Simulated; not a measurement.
# Zn7CdSe8: gaps at several levels of theory, part 3 of 4

Aim: the gap, band edges and levels at named points of Zn7CdSe8.

DFT PBEsol, scalar-relativistic, plane waves, PAW. The steps go on from the part before.

## Step 4: Relaxing cell and atoms

The input, input.yaml:

```yaml
crystal:
  lattice:
    - [-5.6948051792, 0.0, 5.6948051792]
    - [-5.6948051792, -5.6948051792, 0.0]
    - [0.0, -5.6948051792, 5.6948051792]
  atoms:
    - { symbol: Cd, position: [0.0, 0.5, 0.0] }
    - { symbol: Zn, position: [-0.0011162481, 0.0011162481, -0.0011162481] }
    - { symbol: Zn, position: [-0.0011162481, 0.4988837519, 0.5011162481] }
    - { symbol: Zn, position: [-0.0011162481, 0.0011162481, 0.5011162481] }
    - { symbol: Zn, position: [0.5011162481, 0.4988837519, -0.0011162481] }
    - { symbol: Zn, position: [0.5011162481, 0.0011162481, -0.0011162481] }
    - { symbol: Zn, position: [0.5011162481, 0.4988837519, 0.5011162481] }
    - { symbol: Zn, position: [0.5, 0.0, 0.5] }
    - { symbol: Se, position: [0.1309568643, 0.1071294071, 0.1309568643] }
    - { symbol: Se, position: [0.1309568643, 0.6309568643, 0.1309568643] }
    - { symbol: Se, position: [0.1250135643, 0.1249954786, 0.6249954786] }
    - { symbol: Se, position: [0.1309568643, 0.6309568643, 0.6071294071] }
    - { symbol: Se, position: [0.6249954786, 0.1249954786, 0.1250135643] }
    - { symbol: Se, position: [0.6071294071, 0.6309568643, 0.1309568643] }
    - { symbol: Se, position: [0.6249954786, 0.1249954786, 0.6249954786] }
    - { symbol: Se, position: [0.6249954786, 0.6250135643, 0.6249954786] }
basis:
  ecutwfc: 420
kpoints:
  mp_grid: { grid: [4, 4, 4] }
hamiltonian:
  xc: pbesol
scf:
  occupations: { method: gaussian, width: 0.02 }
output:
  forces: true
  stress: true
  eigenvalues: true
relax:
  adjacent_minimum: "off"
  f_tol: 0.005
  max_steps: 80
  cell: { stress_tol: 0.05 }
```

Started as:

```bash
$ dft run input.yaml --threads 4 --pin off --max-ram 10240MiB --backend cpu --events-out ev --progress --plain --runs-dir out
```

Output:

```text
Warning: RAYON_NUM_THREADS=4 ignored (pool sized by the plan → 4); use --threads N
Engine: dft, x86_64-unknown-linux-gnu
Pseudopotentials: kind: paw
Pseudopotential: Cd, paw, valence charge 20, recommended cutoff 420 eV (normal), Cd.paw
Pseudopotential: Zn, paw, valence charge 12, recommended cutoff 420 eV (normal), Zn.paw
Pseudopotential: Se, paw, valence charge 16, recommended cutoff 420 eV (normal), Se.paw
Functional definition: PBEsol
  exchange = pbesol_x
  correlation = pbesol_c
Crystal: 16 atoms, lattice volume = 369.374 Å³
Basis set: ecut = 420 eV, 7239 PW (Γ), exchange–correlation on 108×108×108 points (8 copies of the dense FFT grid, shifted against one another)
Bands: 140, of which v1, the nominal top of the filled ones, is band 116 counted from 1 (115 counted from 0)
Symmetry: 24 space group operations
Space group: F-43m (ITA 216), of the structure as read, at distance tolerance 7.2e-5 Å
k-points: 8 of 64 (time reversal used)
Non-local potential: Cd, projectors of the file, l = 0: 3, l = 1: 2, l = 2: 2, l = 3: 1
Non-local potential: Zn, projectors of the file, l = 0: 2, l = 1: 2, l = 2: 3, l = 3: 1
Non-local potential: Se, projectors of the file, l = 0: 2, l = 1: 2, l = 2: 3, l = 3: 1
PAW form: soft (Blöchl's): semilocal exchange-correlation on the pseudo side does not see the compensation charge
PAW frozen core: Cd, regenerated for the run's functional, and the local potential with it (the file was generated under x = pbe(κ = 0.804, μ = 0.2195149727645171), c = pbe(β = 0.06672455060314922))
PAW frozen core: Zn, regenerated for the run's functional, and the local potential with it (the file was generated under x = pbe(κ = 0.804, μ = 0.2195149727645171), c = pbe(β = 0.06672455060314922))
PAW frozen core: Se, regenerated for the run's functional, and the local potential with it (the file was generated under x = pbe(κ = 0.804, μ = 0.2195149727645171), c = pbe(β = 0.06672455060314922))
PAW one-centre angular grid: Cd, 590 points (default); XC on 64 Gauss nodes
PAW one-centre angular grid: Zn, 590 points (default); XC on 64 Gauss nodes
PAW one-centre angular grid: Se, 590 points (default); XC on 64 Gauss nodes
Initial density: superposition of atomic densities (neutral atoms: chi_scale 0, normalization atom), corrected by the library's trained network
Initial wavefunctions: pseudopotential atomic-orbital guess
Functional: x = pbesol(κ = 0.804, μ = 0.12345679012345678), c = pbesol(β = 0.046)
SCF iter   1: F=—  HF=-74554.445570 eV  |F-HF|=—  |Δ(HF+E_count)|=         —  Δρ=3.87e-3  dr2=5.98e-2  ethr=1.77e-3  ⟨swp⟩=6.0  Hψ=3950  notcnv=0  defer=14
preconditioner: auto → Resta (q_TF=auto, 2.525 Å⁻¹)  ε∞=5.4  [insulator: Δε(μ)=1.026 eV  Ē_g=11.080 eV  σ=0.020 eV  W_gap=1.00  n_scr=112 (ndim 8)  ℏωp=23.2 eV  f_vac=0.126  D(μ)=0.00/eV (n_scr^D=0)  ε∞_Penn≈5.4]
SCF iter   2: F=—  HF=-74554.431300 eV  |F-HF|=—  |Δ(HF+E_count)|=   1.43e-2  Δρ=1.39e-3  dr2=1.23e-2  ethr=2.58e-5  ⟨swp⟩=2.0  Hψ=1906  notcnv=0  defer=134
SCF iter   3: F=—  HF=-74554.429351 eV  |F-HF|=—  |Δ(HF+E_count)|=   1.95e-3  Δρ=9.74e-4  dr2=3.56e-3  ethr=5.29e-6  ⟨swp⟩=2.0  Hψ=1525  notcnv=0  defer=134
SCF iter   4: F=—  HF=-74554.428869 eV  |F-HF|=—  |Δ(HF+E_count)|=   4.82e-4  Δρ=3.55e-4  dr2=4.90e-4  ethr=1.53e-6  ⟨swp⟩=2.0  Hψ=1474  notcnv=0  defer=134
SCF iter   5: F=—  HF=-74554.429068 eV  |F-HF|=—  |Δ(HF+E_count)|=   1.99e-4  Δρ=1.46e-4  dr2=9.75e-5  ethr=2.11e-7  ⟨swp⟩=2.0  Hψ=1561  notcnv=0  defer=134
SCF iter   6: F=—  HF=-74554.429099 eV  |F-HF|=—  |Δ(HF+E_count)|=   3.04e-5  Δρ=3.68e-5  dr2=4.45e-6  ethr=4.20e-8  ⟨swp⟩=2.0  Hψ=1562  notcnv=0  defer=134
SCF iter   7: F=—  HF=-74554.429104 eV  |F-HF|=—  |Δ(HF+E_count)|=   5.15e-6  Δρ=1.48e-5  dr2=6.68e-7  ethr=1.92e-9  ⟨swp⟩=2.0  Hψ=1914  notcnv=0  defer=134
SCF iter   8: F=-74554.429105 eV  HF=-74554.429105 eV  |F-HF|=3.10e-8  |Δ(HF+E_count)|=   6.66e-7  Δρ=4.91e-6  dr2=7.41e-8  ethr=4.31e-11  ⟨swp⟩=9.0  Hψ=6050  notcnv=0
SCF 1 converged in 8 iterations: F = -74554.429105 eV  dr2 = 7.41e-8
relax step   1: F+E_penalty+E_count = -74554.42910468 eV  Δ(F+E_penalty+E_count) = +0.000e0 eV  max|allowed force component| = 2.496e-2 eV/Å  Δτ_max = 0.0000 Å  P = -0.153 GPa  Ω = 369.374 Å³  (8 SCF iters, dr2 threshold 1.00e-7 eV, accepted)
[... 13 lines left out ...]
relax step   2: F+E_penalty+E_count = -74554.43004808 eV  Δ(F+E_penalty+E_count) = -9.434e-4 eV  max|allowed force component| = 1.690e-2 eV/Å  Δτ_max = 0.0065 Å  P = +0.008 GPa  Ω = 368.506 Å³  energy of the carried Pulay correction = +2.589e-4 eV  (7 SCF iters, dr2 threshold 5.82e-8 eV, accepted)
[... 10 lines left out ...]
relax step   3: F+E_penalty+E_count = -74554.43019597 eV  Δ(F+E_penalty+E_count) = -1.479e-4 eV  max|allowed force component| = 8.484e-4 eV/Å  Δτ_max = 0.0026 Å  P = +0.002 GPa  Ω = 368.518 Å³  energy of the carried Pulay correction = +2.553e-4 eV  (6 SCF iters, dr2 threshold 1.79e-8 eV, accepted)
[... 10 lines left out ...]
relax step   4: F+E_penalty+E_count = -74554.42986492 eV  Δ(F+E_penalty+E_count) = +3.310e-4 eV  max|allowed force component| = 8.558e-4 eV/Å  Δτ_max = 0.0000 Å  P = +0.003 GPa  Ω = 368.518 Å³  stress off target by 2.59e-3 GPa  SCF on the basis re-selected at this cell (its energy is not comparable with the rows above)  (5 SCF iters)
basis re-selected at this cell: Δ(F+E_penalty+E_count) = +3.310e-4 eV, ΔP = +0.000 GPa vs the last step (what re-selecting the basis moved, of the pressure what is left beyond the Pulay correction that the steps carried, after the strain that the cell walked since its last selection, with what the two solves' SCF thresholds leave and, on support functions, any second-order correction that the steps lacked; it is no measure of the basis error at this ecutwfc). This SCF's stress stands 2.59e-3 GPa from its target on what of the cell is left free (relax.cell.stress_tol is 5.00e-2 GPa) and its largest allowed force component is 8.56e-4 eV/Å (relax.f_tol is 5.00e-3 eV/Å): within both
SCF converged after 5 iterations
Free energy (F): -74554.429865 eV
Harris-Foulkes:  -74554.429865 eV  (|F-HF|=8.73e-11)
Internal energy: -74554.429865 eV  (E = F + TS)
E sigma→0 (E₀):  -74554.429865 eV
Fermi energy:    7.536995 eV
--- Per-component energies (eV) ---
  E_band       = -3553.106128
  E_kinetic    = 2376.246032
  E_local      = -36967.791456  (includes V_loc(G=0)·N_el)
  E_nonlocal   = -397.141368
  E_hartree    = 17190.366531
  E_xc         = -1952.422105
  E_vxc        = -1374.278246  (∫ρ·V_xc dr)
  E_paw        = -31493.786971  (= ΣΔE_a)
  E_vpaw       = -1570.867257  (= ΣTr[D̂ρ^β])
  E_aug_tail   = -0.007088  (compensation charges beyond the density's cutoff)
  E_ewald      = -23323.884486
  E_core_change = 13.991048  (= ΣΔE_core)
  E_smearing   = -0.000000  (= −TS)
  E_closure    = 0.000000  (closes the sum)
  Σ components = -74554.429865   (vs F -74554.429865, Δ=0.00e0)
--- Forces (eV/Å), atoms counted from 1 ---
  atom   1  Cd     0.00000000     0.00000000     0.00000000
  atom   2  Zn     0.00000000     0.00000000     0.00085580
  atom   3  Zn    -0.00085580    -0.00000000    -0.00000000
  atom   4  Zn     0.00000000     0.00085580     0.00000000
  atom   5  Zn     0.00000000    -0.00085580    -0.00000000
  atom   6  Zn     0.00085580     0.00000000    -0.00000000
  atom   7  Zn     0.00000000     0.00000000    -0.00085580
  atom   8  Zn     0.00000000     0.00000000    -0.00000000
  atom   9  Se    -0.00025655    -0.00025655    -0.00025655
  atom  10  Se     0.00025655     0.00025655    -0.00025655
  atom  11  Se    -0.00005553     0.00005553     0.00005553
  atom  12  Se     0.00025655    -0.00025655     0.00025655
  atom  13  Se     0.00005553    -0.00005553     0.00005553
  atom  14  Se    -0.00025655     0.00025655     0.00025655
  atom  15  Se     0.00005553     0.00005553    -0.00005553
  atom  16  Se    -0.00005553    -0.00005553    -0.00005553
  max |Σ_I F_I| component: 3.59e-16 eV/Å
--- Stress (GPa, compression-positive) ---
        0.002591       0.000000      -0.000000
        0.000000       0.002591      -0.000000
        0.000000      -0.000000       0.002591
  P = ⅓ Tr σ = 0.0026 GPa (0.026 kbar)
--- Band table (eV; the first three rows and the last of 8) ---
  k-point 0: bands = ["-94.5401", "-55.6405", "-55.6405", "-55.6405", "-40.0069", "-40.0066", "-40.0066", "-40.0066", "-40.0062", "-40.0062", "-40.0061", "-40.0061", "-40.0061", "-40.0059", "-40.0059", "-40.0059", "-40.0020", "-40.0020", "-40.0020", "-40.0019", "-40.0019", "-40.0019", "-40.0019", "-40.0019", "-39.8582", "-39.8582", "-39.8582", "-39.8582", "-39.8582", "-39.8581", "-39.8581", "-39.8581", "-39.8483", "-39.8479", "-39.8479", "-39.8479", "-39.8469", "-39.8469", "-39.8469", "-39.8469", "-39.8469", "-39.8466", "-39.8466", "-39.8466", "-6.3124", "-5.5515", "-5.5515", "-5.5515", "-5.5199", "-5.2835", "-5.2835", "-5.2835", "-0.7064", "-0.7064", "-0.7064", "-0.6656", "-0.6656", "0.4053", "0.4053", "0.4053", "0.4188", "0.4503", "0.4503", "0.4649", "0.4649", "0.4649", "0.5705", "0.5705", "0.5722", "0.5722", "0.5722", "0.6375", "0.6375", "0.6375", "0.7539", "0.7539", "0.7623", "0.7623", "0.7623", "0.7810", "0.7810", "0.7810", "0.7974", "0.7974", "0.8109", "0.8719", "0.8719", "0.8719", "0.9107", "0.9234", "0.9234", "0.9234", "1.6992", "1.6992", "1.6992", "1.7631", "2.1190", "2.1190", "2.4697", "4.7490", "4.7490", "4.7490", "4.7826", "4.7826", "4.7826", "5.9821", "5.9821", "6.0880", "6.0880", "6.0880", "6.2048", "6.2048", "6.2048", "7.0020", "7.0020", "7.0020", "8.0715", "9.3867", "9.3867", "9.3867", "9.5091", "9.8435", "9.8435", "9.8435", "10.2649", "10.4769", "10.4769", "12.7219", "12.7219", "12.7219", "13.1848", "13.1848", "13.1848", "13.4007", "13.4007", "13.4007", "13.4352", "13.4352", "15.2309", "15.3162"]
[... 3 lines left out ...]
--- Relaxed structure (3 steps of the walk, 3 accepted, 1 SCFs on fresh bases) ---
  F+E_penalty+E_count = -74554.42986492 eV   max|allowed force component| = 8.558e-4 eV/Å   (the final SCF, on the basis selected at the relaxed cell)
  cell:  # Å, volume = 368.5183 Å³
    - [-5.6904027195546245, 2.216486834309581e-33, 5.6904027195546245]
    - [-5.6904027195546245, -5.6904027195546245, -9.681206862501616e-34]
    - [-1.4012273090462871e-33, -5.6904027195546245, 5.6904027195546245]
  atoms:
    - { symbol: Cd, position: [4.349377036319241e-18, 0.5, 4.349377036319241e-18] }
    - { symbol: Zn, position: [-0.0009466378512681853, 0.0009466378512681808, -0.0009466378512681853] }
    - { symbol: Zn, position: [-0.0009466378512682505, 0.49905336214873175, 0.5009466378512683] }
    - { symbol: Zn, position: [-0.0009466378512682505, 0.0009466378512682505, 0.5009466378512683] }
    - { symbol: Zn, position: [0.5009466378512683, 0.49905336214873175, -0.0009466378512682505] }
    - { symbol: Zn, position: [0.5009466378512683, 0.0009466378512682505, -0.0009466378512682505] }
    - { symbol: Zn, position: [0.5009466378512683, 0.49905336214873175, 0.5009466378512683] }
    - { symbol: Zn, position: [0.5, 0.0, 0.5] }
    - { symbol: Se, position: [0.1307554517694306, 0.10773364469170815, 0.1307554517694306] }
    - { symbol: Se, position: [0.1307554517694306, 0.6307554517694306, 0.1307554517694306] }
    - { symbol: Se, position: [0.12489527770955006, 0.12503490743015006, 0.62503490743015] }
    - { symbol: Se, position: [0.13075545176943065, 0.6307554517694305, 0.6077336446917081] }
    - { symbol: Se, position: [0.62503490743015, 0.12503490743015006, 0.12489527770955006] }
    - { symbol: Se, position: [0.6077336446917081, 0.6307554517694305, 0.13075545176943065] }
    - { symbol: Se, position: [0.62503490743015, 0.1250349074301501, 0.62503490743015] }
    - { symbol: Se, position: [0.62503490743015, 0.62489527770955, 0.62503490743015] }
```

Run time: 52 s. Hardware: 4 threads of Intel Xeon at 2.70GHz, shared host; peak memory 1.4 GiB.

The steps of the relaxation:

```csv
step,energy from step 1 (eV/cell),largest force component (eV/Å),pressure (GPa),volume (Å³)
1,0.0000,0.0250,-0.15,369.37
2,-0.0009,0.0169,0.01,368.51
3,-0.0011,0.0008,0.00,368.52
4,-0.0008,0.0009,0.00,368.52
```

Step 1 is the start. Step 4 repeats the geometry before it on a plane-wave basis chosen anew for that cell, so its energy need not be comparable with the rows above.

|  | before | after | change |
| --- | --- | --- | --- |
| a (Å) | 8.054 | 8.047 | -0.1 % |
| b (Å) | 8.054 | 8.047 | -0.1 % |
| c (Å) | 8.054 | 8.047 | -0.1 % |
| volume (Å³/atom) | 23.09 | 23.03 | -0.2 % |
| shortest distance (Å) | 2.437 | 2.435 | -0.1 % |
| space group (0.01 Å) | F-43m | F-43m | same |

Forces and stress were held to the start's 24 operations: a distortion of lower symmetry was not tested.

## Step 5: Band edges over the whole zone

The input, input.yaml:

```yaml
crystal:
  lattice:
    - [-5.6904027196, 0.0, 5.6904027196]
    - [-5.6904027196, -5.6904027196, 0.0]
    - [0.0, -5.6904027196, 5.6904027196]
  atoms:
    - { symbol: Cd, position: [0.0, 0.5, 0.0] }
    - { symbol: Zn, position: [-0.0009466379, 0.0009466379, -0.0009466379] }
    - { symbol: Zn, position: [-0.0009466379, 0.4990533621, 0.5009466379] }
    - { symbol: Zn, position: [-0.0009466379, 0.0009466379, 0.5009466379] }
    - { symbol: Zn, position: [0.5009466379, 0.4990533621, -0.0009466379] }
    - { symbol: Zn, position: [0.5009466379, 0.0009466379, -0.0009466379] }
    - { symbol: Zn, position: [0.5009466379, 0.4990533621, 0.5009466379] }
    - { symbol: Zn, position: [0.5, 0.0, 0.5] }
    - { symbol: Se, position: [0.1307554518, 0.1077336447, 0.1307554518] }
    - { symbol: Se, position: [0.1307554518, 0.6307554518, 0.1307554518] }
    - { symbol: Se, position: [0.1248952777, 0.1250349074, 0.6250349074] }
    - { symbol: Se, position: [0.1307554518, 0.6307554518, 0.6077336447] }
    - { symbol: Se, position: [0.6250349074, 0.1250349074, 0.1248952777] }
    - { symbol: Se, position: [0.6077336447, 0.6307554518, 0.1307554518] }
    - { symbol: Se, position: [0.6250349074, 0.1250349074, 0.6250349074] }
    - { symbol: Se, position: [0.6250349074, 0.6248952777, 0.6250349074] }
basis:
  ecutwfc: 420
kpoints:
  mp_grid: { grid: [4, 4, 4] }
  band_path: { path: [VBM, CBM], npoints: 2 }
hamiltonian:
  xc: pbesol
scf:
  occupations: { method: gaussian, width: 0.02 }
output:
  forces: true
  stress: true
  eigenvalues: true
```

Started as:

```bash
$ dft run input.yaml --threads 4 --pin off --max-ram 10240MiB --backend cpu --events-out ev --progress --plain --runs-dir out
```

Output, shortened:

```text
Warning: RAYON_NUM_THREADS=4 ignored (pool sized by the plan → 4); use --threads N
[...]
[... 5 set-up lines as earlier in the session ...]
[...]
Crystal: 16 atoms, lattice volume = 368.518 Å³
[...]
  atom   5  Zn     0.00000000    -0.00087551     0.00000000
  atom   6  Zn     0.00087551     0.00000000    -0.00000000
  atom   7  Zn     0.00000000     0.00000000    -0.00087551
  atom   8  Zn     0.00000000     0.00000000     0.00000000
[...]
--- Stress (GPa, compression-positive) ---
        0.002466       0.000000       0.000000
       -0.000000       0.002466       0.000000
        0.000000       0.000000       0.002466
  P = ⅓ Tr σ = 0.0025 GPa (0.025 kbar)
--- Band table (eV; the first three rows and the last of 8) ---
[...]
```

It took 58 s on 4 threads of Intel Xeon at 2.70GHz, shared host; peak memory 1.8 GiB.

[end of part 3 of 4]
